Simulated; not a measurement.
# CsBiSb: a trial structure relaxed, part 4 of 4

Where does CsBiSb go from the start given, TbTiSi type (P4/nmm, No. 129)?

DFT PBE, scalar-relativistic, plane waves, PAW. Earlier steps stand in the parts before.

**5. Relaxation repeated (candidate A)**

Contents of input.yaml:

```yaml
crystal:
  lattice:
    - [5.1240692461, 0.0, 0.0]
    - [0.0, 5.1240692461, 0.0]
    - [0.0, 0.0, 8.6902349472]
  atoms:
    - { symbol: Cs, position: [0.0, 0.0, 0.0] }
    - { symbol: Cs, position: [0.5, 0.5, 0.0] }
    - { symbol: Sb, position: [0.5, 0.0, 0.3272387255] }
    - { symbol: Sb, position: [0.0, 0.5, 0.6727612745] }
    - { symbol: Bi, position: [0.5, 0.0, 0.6592050596] }
    - { symbol: Bi, position: [0.0, 0.5, 0.3407949404] }
basis:
  ecutwfc: 420
kpoints:
  mp_grid: { grid: [8, 8, 6] }
hamiltonian:
  xc: pbe
scf:
  occupations: { method: gaussian, width: 0.1 }
output:
  forces: true
  stress: true
  eigenvalues: true
relax:
  adjacent_minimum: "off"
  f_tol: 0.01
  max_steps: 80
  cell: { stress_tol: 0.05 }
```

Command:

```bash
> dft run input.yaml --threads 1 --pin off --max-ram 2560MiB --backend cpu --events-out ev --progress --plain --runs-dir out
```

Standard output:

```text
Warning: RAYON_NUM_THREADS=1 ignored (pool sized by the plan → 1); use --threads N
Engine: dft, aarch64-unknown-linux-gnu
Pseudopotentials: kind: paw
Pseudopotential: Cs, paw, valence charge 9, recommended cutoff 420 eV (normal), Cs.paw
Pseudopotential: Sb, paw, valence charge 15, recommended cutoff 420 eV (normal), Sb.paw
Pseudopotential: Bi, paw, valence charge 15, recommended cutoff 420 eV (normal), Bi.paw
Functional definition: PBE
  parameter kappa = 0.804
  parameter beta = 0.06672455060314922
  exchange = pbe_x(kappa = kappa, mu = beta*pi^2/3)
  correlation = pbe_c(beta = beta)
Crystal: 6 atoms, lattice volume = 228.172 Å³
Basis set: ecut = 420 eV, 4429 PW (Γ), exchange–correlation on 72×72×120 points (8 copies of the dense FFT grid, shifted against one another)
Bands: 47, of which v1, the nominal top of the filled ones, is band 39 counted from 1 (38 counted from 0)
Symmetry: 16 space group operations
Space group: P4/nmm (ITA 129), of the structure as read, at distance tolerance 6.1e-5 Å
k-points: 60 of 384
Non-local potential: Cs, projectors of the file, l = 0: 3, l = 1: 2, l = 2: 2, l = 3: 2
Non-local potential: Sb, projectors of the file, l = 0: 2, l = 1: 2, l = 2: 2, l = 3: 2
Non-local potential: Bi, projectors of the file, l = 0: 2, l = 1: 2, l = 2: 2, l = 3: 2
PAW form: soft (Blöchl's): semilocal exchange-correlation on the pseudo side does not see the compensation charge
PAW one-centre angular grid: Cs, 194 points (default); XC on 64 Gauss nodes
PAW one-centre angular grid: Sb, 590 points (default); XC on 64 Gauss nodes
PAW one-centre angular grid: Bi, 590 points (default); XC on 64 Gauss nodes
Initial density: superposition of atomic densities (neutral atoms: chi_scale 0, normalization atom), corrected by the library's trained network
Initial wavefunctions: pseudopotential atomic-orbital guess
Functional: x = pbe(κ = 0.804, μ = 0.2195149727645171), c = pbe(β = 0.06672455060314922)
SCF iter   1: F=—  HF=-49103.589352 eV  |F-HF|=—  |Δ(HF+E_count)|=         —  Δρ=2.09e-3  dr2=6.82e-2  ethr=1.77e-3  ⟨swp⟩=10.3  Hψ=13408  notcnv=0
preconditioner: auto → Kerker (q_TF=auto, 2.281 Å⁻¹)  [metal: Δε(μ)=0.027 eV  Ē_g=8.541 eV  σ=0.100 eV  W_gap=0.15  n_scr=46 (ndim 8)  ℏωp=14.3 eV  f_vac=0.002  D(μ)=3.62/eV (n_scr^D=16)]
SCF iter   2: F=—  HF=-49103.584947 eV  |F-HF|=—  |Δ(HF+E_count)|=   4.40e-3  Δρ=1.12e-3  dr2=1.90e-2  ethr=8.74e-5  ⟨swp⟩=1.8  Hψ=3837  notcnv=0
SCF iter   3: F=—  HF=-49103.583069 eV  |F-HF|=—  |Δ(HF+E_count)|=   1.88e-3  Δρ=4.26e-4  dr2=3.40e-3  ethr=2.44e-5  ⟨swp⟩=2.0  Hψ=3350  notcnv=0
SCF iter   4: F=—  HF=-49103.582755 eV  |F-HF|=—  |Δ(HF+E_count)|=   3.14e-4  Δρ=2.55e-4  dr2=1.23e-3  ethr=4.36e-6  ⟨swp⟩=1.5  Hψ=2927  notcnv=0
SCF iter   5: F=—  HF=-49103.582585 eV  |F-HF|=—  |Δ(HF+E_count)|=   1.70e-4  Δρ=8.61e-5  dr2=2.86e-5  ethr=1.58e-6  ⟨swp⟩=2.0  Hψ=3270  notcnv=0
SCF iter   6: F=—  HF=-49103.582606 eV  |F-HF|=—  |Δ(HF+E_count)|=   2.10e-5  Δρ=3.30e-5  dr2=6.30e-6  ethr=3.67e-8  ⟨swp⟩=2.1  Hψ=4029  notcnv=0
SCF iter   7: F=—  HF=-49103.582609 eV  |F-HF|=—  |Δ(HF+E_count)|=   2.86e-6  Δρ=1.13e-5  dr2=8.76e-7  ethr=8.08e-9  ⟨swp⟩=2.0  Hψ=3738  notcnv=0
SCF iter   8: F=—  HF=-49103.582609 eV  |F-HF|=—  |Δ(HF+E_count)|=   2.00e-7  Δρ=5.19e-6  dr2=2.86e-7  ethr=1.12e-9  ⟨swp⟩=2.5  Hψ=4646  notcnv=0
SCF iter   9: F=-49103.582609 eV  HF=-49103.582609 eV  |F-HF|=1.01e-8  |Δ(HF+E_count)|=   2.80e-8  Δρ=1.68e-6  dr2=1.88e-8  ethr=1.28e-10  ⟨swp⟩=11.4  Hψ=12971  notcnv=0
SCF 1 converged in 9 iterations: F = -49103.582609 eV  dr2 = 1.88e-8
relax step   1: F+E_penalty+E_count = -49103.58260895 eV  Δ(F+E_penalty+E_count) = +0.000e0 eV  max|allowed force component| = 2.042e-2 eV/Å  Δτ_max = 0.0000 Å  P = -0.025 GPa  Ω = 228.172 Å³  (9 SCF iters, dr2 threshold 1.00e-7 eV, accepted)
Crystal: 6 atoms, lattice volume = 227.951 Å³
Initial density: handed on by an earlier stage of this run
Initial wavefunctions: those handed on with the density
iter 1 solved again at ethr=4.31e-7 eV; its pass at ethr=3.10e-3 eV (dr2=3.36e-4 eV) is discarded
SCF iter   1: F=—  HF=-49103.582944 eV  |F-HF|=—  |Δ(HF+E_count)|=         —  Δρ=1.63e-4  dr2=3.64e-4  ethr=4.31e-7  ⟨swp⟩=3.0  Hψ=13626  notcnv=0
preconditioner: auto → Kerker (q_TF=auto, 2.282 Å⁻¹)  [metal: Δε(μ)=0.033 eV  Ē_g=8.544 eV  σ=0.100 eV  W_gap=0.18  n_scr=46 (ndim 8)  ℏωp=14.3 eV  f_vac=0.002  D(μ)=3.79/eV (n_scr^D=16)]
SCF iter   2: F=—  HF=-49103.582911 eV  |F-HF|=—  |Δ(HF+E_count)|=   3.29e-5  Δρ=1.01e-4  dr2=1.73e-4  ethr=4.31e-7  ⟨swp⟩=1.0  Hψ=2820  notcnv=0
SCF iter   3: F=—  HF=-49103.582886 eV  |F-HF|=—  |Δ(HF+E_count)|=   2.43e-5  Δρ=2.62e-5  dr2=1.14e-5  ethr=2.22e-7  ⟨swp⟩=2.0  Hψ=3767  notcnv=0
SCF iter   4: F=—  HF=-49103.582896 eV  |F-HF|=—  |Δ(HF+E_count)|=   9.18e-6  Δρ=1.24e-5  dr2=9.06e-7  ethr=1.46e-8  ⟨swp⟩=2.0  Hψ=4000  notcnv=0
SCF iter   5: F=—  HF=-49103.582896 eV  |F-HF|=—  |Δ(HF+E_count)|=   9.84e-9  Δρ=3.95e-6  dr2=6.57e-8  ethr=1.16e-9  ⟨swp⟩=2.3  Hψ=4277  notcnv=0
SCF iter   6: F=-49103.582896 eV  HF=-49103.582896 eV  |F-HF|=6.58e-9  |Δ(HF+E_count)|=   3.39e-8  Δρ=1.61e-6  dr2=1.18e-8  ethr=3.34e-11  ⟨swp⟩=7.1  Hψ=12800  notcnv=0
SCF 2 converged in 6 iterations: F = -49103.582896 eV  dr2 = 1.18e-8
relax step   2: F+E_penalty+E_count = -49103.58289566 eV  Δ(F+E_penalty+E_count) = -2.867e-4 eV  max|allowed force component| = 9.118e-3 eV/Å  Δτ_max = 0.0049 Å  P = +0.002 GPa  Ω = 227.951 Å³  energy of the carried Pulay correction = +2.384e-5 eV  (6 SCF iters, dr2 threshold 2.61e-8 eV, accepted)
Crystal: 6 atoms, lattice volume = 227.828 Å³
iter 1 solved again at ethr=1.59e-7 eV; its pass at ethr=3.10e-3 eV (dr2=1.24e-4 eV) is discarded
SCF iter   1: F=—  HF=-49103.582986 eV  |F-HF|=—  |Δ(HF+E_count)|=         —  Δρ=7.77e-5  dr2=1.31e-4  ethr=1.59e-7  ⟨swp⟩=2.3  Hψ=13213  notcnv=0
preconditioner: auto → Kerker (q_TF=auto, 2.282 Å⁻¹)  [metal: Δε(μ)=0.028 eV  Ē_g=8.546 eV  σ=0.100 eV  W_gap=0.16  n_scr=46 (ndim 8)  ℏωp=14.3 eV  f_vac=0.002  D(μ)=3.81/eV (n_scr^D=20)]
SCF iter   2: F=—  HF=-49103.582977 eV  |F-HF|=—  |Δ(HF+E_count)|=   8.89e-6  Δρ=5.28e-5  dr2=6.92e-5  ethr=1.59e-7  ⟨swp⟩=1.0  Hψ=2820  notcnv=0
SCF iter   3: F=—  HF=-49103.582948 eV  |F-HF|=—  |Δ(HF+E_count)|=   2.92e-5  Δρ=1.69e-5  dr2=2.96e-6  ethr=8.87e-8  ⟨swp⟩=2.0  Hψ=3585  notcnv=0
SCF iter   4: F=—  HF=-49103.582976 eV  |F-HF|=—  |Δ(HF+E_count)|=   2.88e-5  Δρ=7.67e-6  dr2=2.71e-7  ethr=3.79e-9  ⟨swp⟩=2.0  Hψ=4110  notcnv=0
SCF iter   5: F=—  HF=-49103.582976 eV  |F-HF|=—  |Δ(HF+E_count)|=   2.05e-8  Δρ=2.54e-6  dr2=2.86e-8  ethr=3.48e-10  ⟨swp⟩=2.0  Hψ=3989  notcnv=0
SCF iter   6: F=-49103.582976 eV  HF=-49103.582976 eV  |F-HF|=1.80e-9  |Δ(HF+E_count)|=   1.18e-8  Δρ=8.23e-7  dr2=3.35e-9  ethr=9.74e-12  ⟨swp⟩=6.1  Hψ=12581  notcnv=0
SCF 3 converged in 6 iterations: F = -49103.582976 eV  dr2 = 3.35e-9
relax step   3: F+E_penalty+E_count = -49103.58297630 eV  Δ(F+E_penalty+E_count) = -8.064e-5 eV  max|allowed force component| = 7.487e-3 eV/Å  Δτ_max = 0.0009 Å  P = +0.002 GPa  Ω = 227.828 Å³  energy of the carried Pulay correction = +3.719e-5 eV  (6 SCF iters, dr2 threshold 7.59e-9 eV, accepted)
Initial wavefunctions: pseudopotential atomic-orbital guess (no wavefunctions were taken with the density)
iter 1 solved again at ethr=3.09e-6 eV; its pass at ethr=3.10e-3 eV (dr2=2.41e-3 eV) is discarded
SCF iter   1: F=—  HF=-49103.582921 eV  |F-HF|=—  |Δ(HF+E_count)|=         —  Δρ=1.10e-5  dr2=6.66e-8  ethr=3.09e-6  ⟨swp⟩=3.1  Hψ=20078  notcnv=0
eigensolver tolerance schedule: the retry pair's looser diagonalisation over-reported the residual by 36166.19 of it (diagonalisation noise at an unbounded share of the residual, at the tolerance the schedule requests for it); recorded, not acted on — ethr = c·dr2/N_el stays at c = 1.0e-1
preconditioner: auto → Kerker (q_TF=auto, 2.282 Å⁻¹)  [metal: Δε(μ)=0.032 eV  Ē_g=8.546 eV  σ=0.100 eV  W_gap=0.18  n_scr=46 (ndim 8)  ℏωp=14.3 eV  f_vac=0.002  D(μ)=3.81/eV (n_scr^D=20)]
SCF iter   2: F=—  HF=-49103.582942 eV  |F-HF|=—  |Δ(HF+E_count)|=   2.10e-5  Δρ=6.21e-6  dr2=2.56e-8  ethr=8.54e-11  ⟨swp⟩=4.1  Hψ=9024  notcnv=0
SCF iter   3: F=—  HF=-49103.582942 eV  |F-HF|=—  |Δ(HF+E_count)|=   2.38e-7  Δρ=4.51e-6  dr2=1.10e-8  ethr=3.28e-11  ⟨swp⟩=2.2  Hψ=4099  notcnv=0
SCF iter   4: F=—  HF=-49103.582942 eV  |F-HF|=—  |Δ(HF+E_count)|=   4.37e-7  Δρ=9.95e-7  dr2=1.54e-9  ethr=1.41e-11  ⟨swp⟩=2.0  Hψ=4446  notcnv=0
SCF iter   5: F=—  HF=-49103.582942 eV  |F-HF|=—  |Δ(HF+E_count)|=   1.78e-9  Δρ=8.04e-7  dr2=8.60e-10  ethr=1.97e-12  ⟨swp⟩=1.9  Hψ=3005  notcnv=0  defer=1
SCF iter   6: F=—  HF=-49103.582942 eV  |F-HF|=—  |Δ(HF+E_count)|=  2.11e-10  Δρ=3.89e-7  dr2=1.79e-10  ethr=1.10e-12  ⟨swp⟩=2.0  Hψ=4240  notcnv=0  defer=1
SCF iter   7: F=-49103.582942 eV  HF=-49103.582942 eV  |F-HF|=7.28e-12  |Δ(HF+E_count)|=  8.00e-11  Δρ=1.64e-7  dr2=3.08e-11  ethr=1.00e-12  ⟨swp⟩=6.5  Hψ=11104  notcnv=0
SCF 4 converged in 7 iterations: F = -49103.582942 eV  dr2 = 3.08e-11
relax step   4: F+E_penalty+E_count = -49103.58294235 eV  Δ(F+E_penalty+E_count) = +3.394e-5 eV  max|allowed force component| = 7.492e-3 eV/Å  Δτ_max = 0.0000 Å  P = +0.002 GPa  Ω = 227.828 Å³  stress off target by 2.72e-2 GPa  SCF on the basis re-selected at this cell (its energy is not comparable with the rows above)  (7 SCF iters)
basis re-selected at this cell: Δ(F+E_penalty+E_count) = +3.394e-5 eV, ΔP = +0.000 GPa vs the last step (what re-selecting the basis moved, of the pressure what is left beyond the Pulay correction that the steps carried, after the strain that the cell walked since its last selection, with what the two solves' SCF thresholds leave and, on support functions, any second-order correction that the steps lacked; it is no measure of the basis error at this ecutwfc). This SCF's stress stands 2.72e-2 GPa from its target on what of the cell is left free (relax.cell.stress_tol is 5.00e-2 GPa) and its largest allowed force component is 7.49e-3 eV/Å (relax.f_tol is 1.00e-2 eV/Å): within both
SCF converged after 7 iterations
Free energy (F): -49103.582942 eV
Harris-Foulkes:  -49103.582942 eV  (|F-HF|=7.28e-12)
Internal energy: -49103.563913 eV  (E = F + TS)
E sigma→0 (E₀):  -49103.573428 eV
Entropy (-TS):   -0.019029 eV (-3.172 meV/atom)
Fermi energy:    8.683325 eV
--- Per-component energies (eV) ---
  E_band       = -683.913926
  E_kinetic    = 1302.986917
  E_local      = -7553.731938  (includes V_loc(G=0)·N_el)
  E_nonlocal   = 1903.429611
  E_hartree    = 2999.847662
  E_xc         = -926.931956
  E_vxc        = -732.705705  (∫ρ·V_xc dr)
  E_paw        = -40611.208251  (= ΣΔE_a)
  E_vpaw       = -1603.587440  (= ΣTr[D̂ρ^β])
  E_aug_tail   = -0.000877  (compensation charges beyond the density's cutoff)
  E_ewald      = -6217.955080
  E_smearing   = -0.019029  (= −TS)
  E_closure    = -0.000000  (closes the sum)
  Σ components = -49103.582942   (vs F -49103.582942, Δ=0.00e0)
--- Forces (eV/Å), atoms counted from 1 ---
  atom   1  Cs     0.00000000     0.00000000    -0.00000000
  atom   2  Cs     0.00000000     0.00000000     0.00000000
  atom   3  Sb     0.00000000     0.00000000    -0.00749226
  atom   4  Sb     0.00000000     0.00000000     0.00749226
  atom   5  Bi     0.00000000     0.00000000     0.00679554
  atom   6  Bi     0.00000000     0.00000000    -0.00679554
  max |Σ_I F_I| component: 0.00e0 eV/Å
--- Stress (GPa, compression-positive) ---
       -0.010487       0.000000       0.000000
        0.000000      -0.010487       0.000000
        0.000000       0.000000       0.027162
  P = ⅓ Tr σ = 0.0021 GPa (0.021 kbar)
--- Band table (eV; the first three rows and the last of 60) ---
  k-point 0: bands = ["-20.3347", "-20.3345", "-20.3132", "-20.3132", "-20.3122", "-20.3122", "-20.2792", "-20.2789", "-20.2750", "-20.2743", "-14.8950", "-14.3677", "-14.2692", "-14.2598", "-14.2316", "-14.2316", "-14.2267", "-14.2267", "-14.1820", "-14.1806", "-14.1772", "-14.1731", "-3.1132", "-2.5627", "-2.4400", "-2.4400", "-1.2953", "-1.0332", "-0.7196", "-0.7196", "0.2018", "1.0682", "4.8042", "5.9284", "5.9284", "6.1847", "6.8461", "6.8461", "9.5058", "9.9420", "10.0520", "10.0520", "10.1095", "10.2892", "10.9363", "11.0743", "11.0743"]
  k-point 1: bands = ["-20.3347", "-20.3345", "-20.3132", "-20.3132", "-20.3122", "-20.3122", "-20.2792", "-20.2789", "-20.2750", "-20.2743", "-14.8950", "-14.3677", "-14.2689", "-14.2601", "-14.2316", "-14.2316", "-14.2268", "-14.2268", "-14.1829", "-14.1797", "-14.1772", "-14.1731", "-3.2009", "-2.4398", "-2.4398", "-2.4049", "-1.3140", "-1.0332", "-0.7196", "-0.7196", "0.0886", "1.0638", "4.9886", "5.8570", "5.8570", "6.3207", "6.9702", "6.9702", "8.9296", "9.4948", "10.0062", "10.0062", "10.1102", "10.4033", "11.0193", "11.1509", "11.1509"]
  k-point 2: bands = ["-20.3347", "-20.3345", "-20.3132", "-20.3132", "-20.3122", "-20.3122", "-20.2792", "-20.2789", "-20.2750", "-20.2744", "-14.8950", "-14.3676", "-14.2683", "-14.2607", "-14.2316", "-14.2316", "-14.2268", "-14.2268", "-14.1839", "-14.1788", "-14.1772", "-14.1731", "-3.3166", "-2.4395", "-2.4395", "-2.1094", "-1.3817", "-1.0333", "-0.7195", "-0.7195", "-0.1345", "1.0507", "5.4153", "5.7460", "5.7460", "6.6846", "7.1960", "7.1960", "8.1962", "8.5635", "9.9300", "9.9300", "10.1116", "10.7475", "11.1765", "11.1765", "11.2665"]
  k-point 59: bands = ["-20.3344", "-20.3344", "-20.3134", "-20.3134", "-20.3122", "-20.3122", "-20.2784", "-20.2784", "-20.2748", "-20.2748", "-14.6263", "-14.6263", "-14.2641", "-14.2641", "-14.2326", "-14.2326", "-14.2217", "-14.2217", "-14.1804", "-14.1804", "-14.1770", "-14.1770", "-2.9668", "-2.9668", "-2.2241", "-2.2241", "-1.3983", "-1.3983", "-0.4769", "-0.4769", "0.3582", "0.3582", "4.9300", "4.9300", "5.6807", "5.6807", "5.9007", "5.9007", "10.4096", "10.4096", "10.7845", "10.7845", "10.9757", "10.9757", "11.8551", "11.8551", "12.5580"]
--- Relaxed structure (3 steps of the walk, 3 accepted, 1 SCFs on fresh bases) ---
  F+E_penalty+E_count = -49103.58294235 eV   max|allowed force component| = 7.492e-3 eV/Å   (the final SCF, on the basis selected at the relaxed cell)
  cell:  # Å, volume = 227.8278 Å³
    - [5.1150928046966255, -4.0374607958336406e-35, 0.0]
    - [4.0374607958336406e-35, 5.1150928046966255, 0.0]
    - [0.0, 0.0, 8.707625641168283]
  atoms:
    - { symbol: Cs, position: [1.0093882215886677e-37, -1.5293760933161634e-38, -2.0793495593481038e-21] }
    - { symbol: Cs, position: [0.5, 0.5, -2.0793495593480873e-21] }
    - { symbol: Sb, position: [0.5, 3.058752186633337e-39, 0.327444830779595] }
    - { symbol: Sb, position: [-4.5881282799486023e-38, 0.5, 0.672555169220405] }
    - { symbol: Bi, position: [0.5, 3.058752186633337e-39, 0.6586518819097075] }
    - { symbol: Bi, position: [-9.176256559898006e-39, 0.5, 0.34134811809029253] }
```

Run time: 3.4 min. Hardware: 1 thread of Arm Neoverse V1, shared host; peak memory 0.76 GiB.

Relaxation path:

```
step  energy from step 1 (eV/cell)  largest force component (eV/Å)  pressure (GPa)  volume (Å³)
   1                        0.0000                          0.0204           -0.02       228.17
   2                       -0.0003                          0.0091            0.00       227.95
   3                       -0.0004                          0.0075            0.00       227.83
   4                       -0.0003                          0.0075            0.00       227.83
```

Step 1 is the start. Step 4 repeats the geometry before it on a plane-wave basis chosen anew for that cell, so its energy need not be comparable with the rows above.

|  | before | after | change |
| --- | --- | --- | --- |
| a (Å) | 5.124 | 5.115 | -0.2 % |
| b (Å) | 5.124 | 5.115 | -0.2 % |
| c (Å) | 8.690 | 8.708 | +0.2 % |
| volume (Å³/atom) | 38.03 | 37.97 | -0.2 % |
| shortest distance (Å) | 2.885 | 2.884 | 0.0 % |
| space group (0.01 Å) | P4/nmm | P4/nmm | same |

The run keeps the 16 symmetry operations of the start, so it could not have lowered the symmetry.

**6. What came out**

This closing draws on all 4 parts.

Formation energies count from the elements, computed with the same settings in runs not shown here.

Rows marked E are candidates relaxed earlier by the same steps.

```
candidate                          start  space group at the end  atoms  volume (Å³/atom)  energy above the lowest (meV/atom)  gap on the mesh (eV)  formation energy (eV/atom)
       E2    YClO type (P4/nmm, No. 129)                  P4/nmm      6             47.10                                 0.0                  0.00                      -0.273
       E1   MnVAs type (P4/nmm, No. 129)                  P4/nmm      6             38.00                               277.6                  0.00                      +0.005
        A  TbTiSi type (P4/nmm, No. 129)                  P4/nmm      6             37.97                               277.6                  0.00                      +0.005
```

The lowest is E2, in P4/nmm; E1 follows 278 meV/atom higher. Other structures, not tried here, may lie lower. With -0.27 eV/atom the lowest lies under the elements, which doesn't yet make it stable against other compounds of them. Spin-orbit coupling is left out for Bi, Sb.
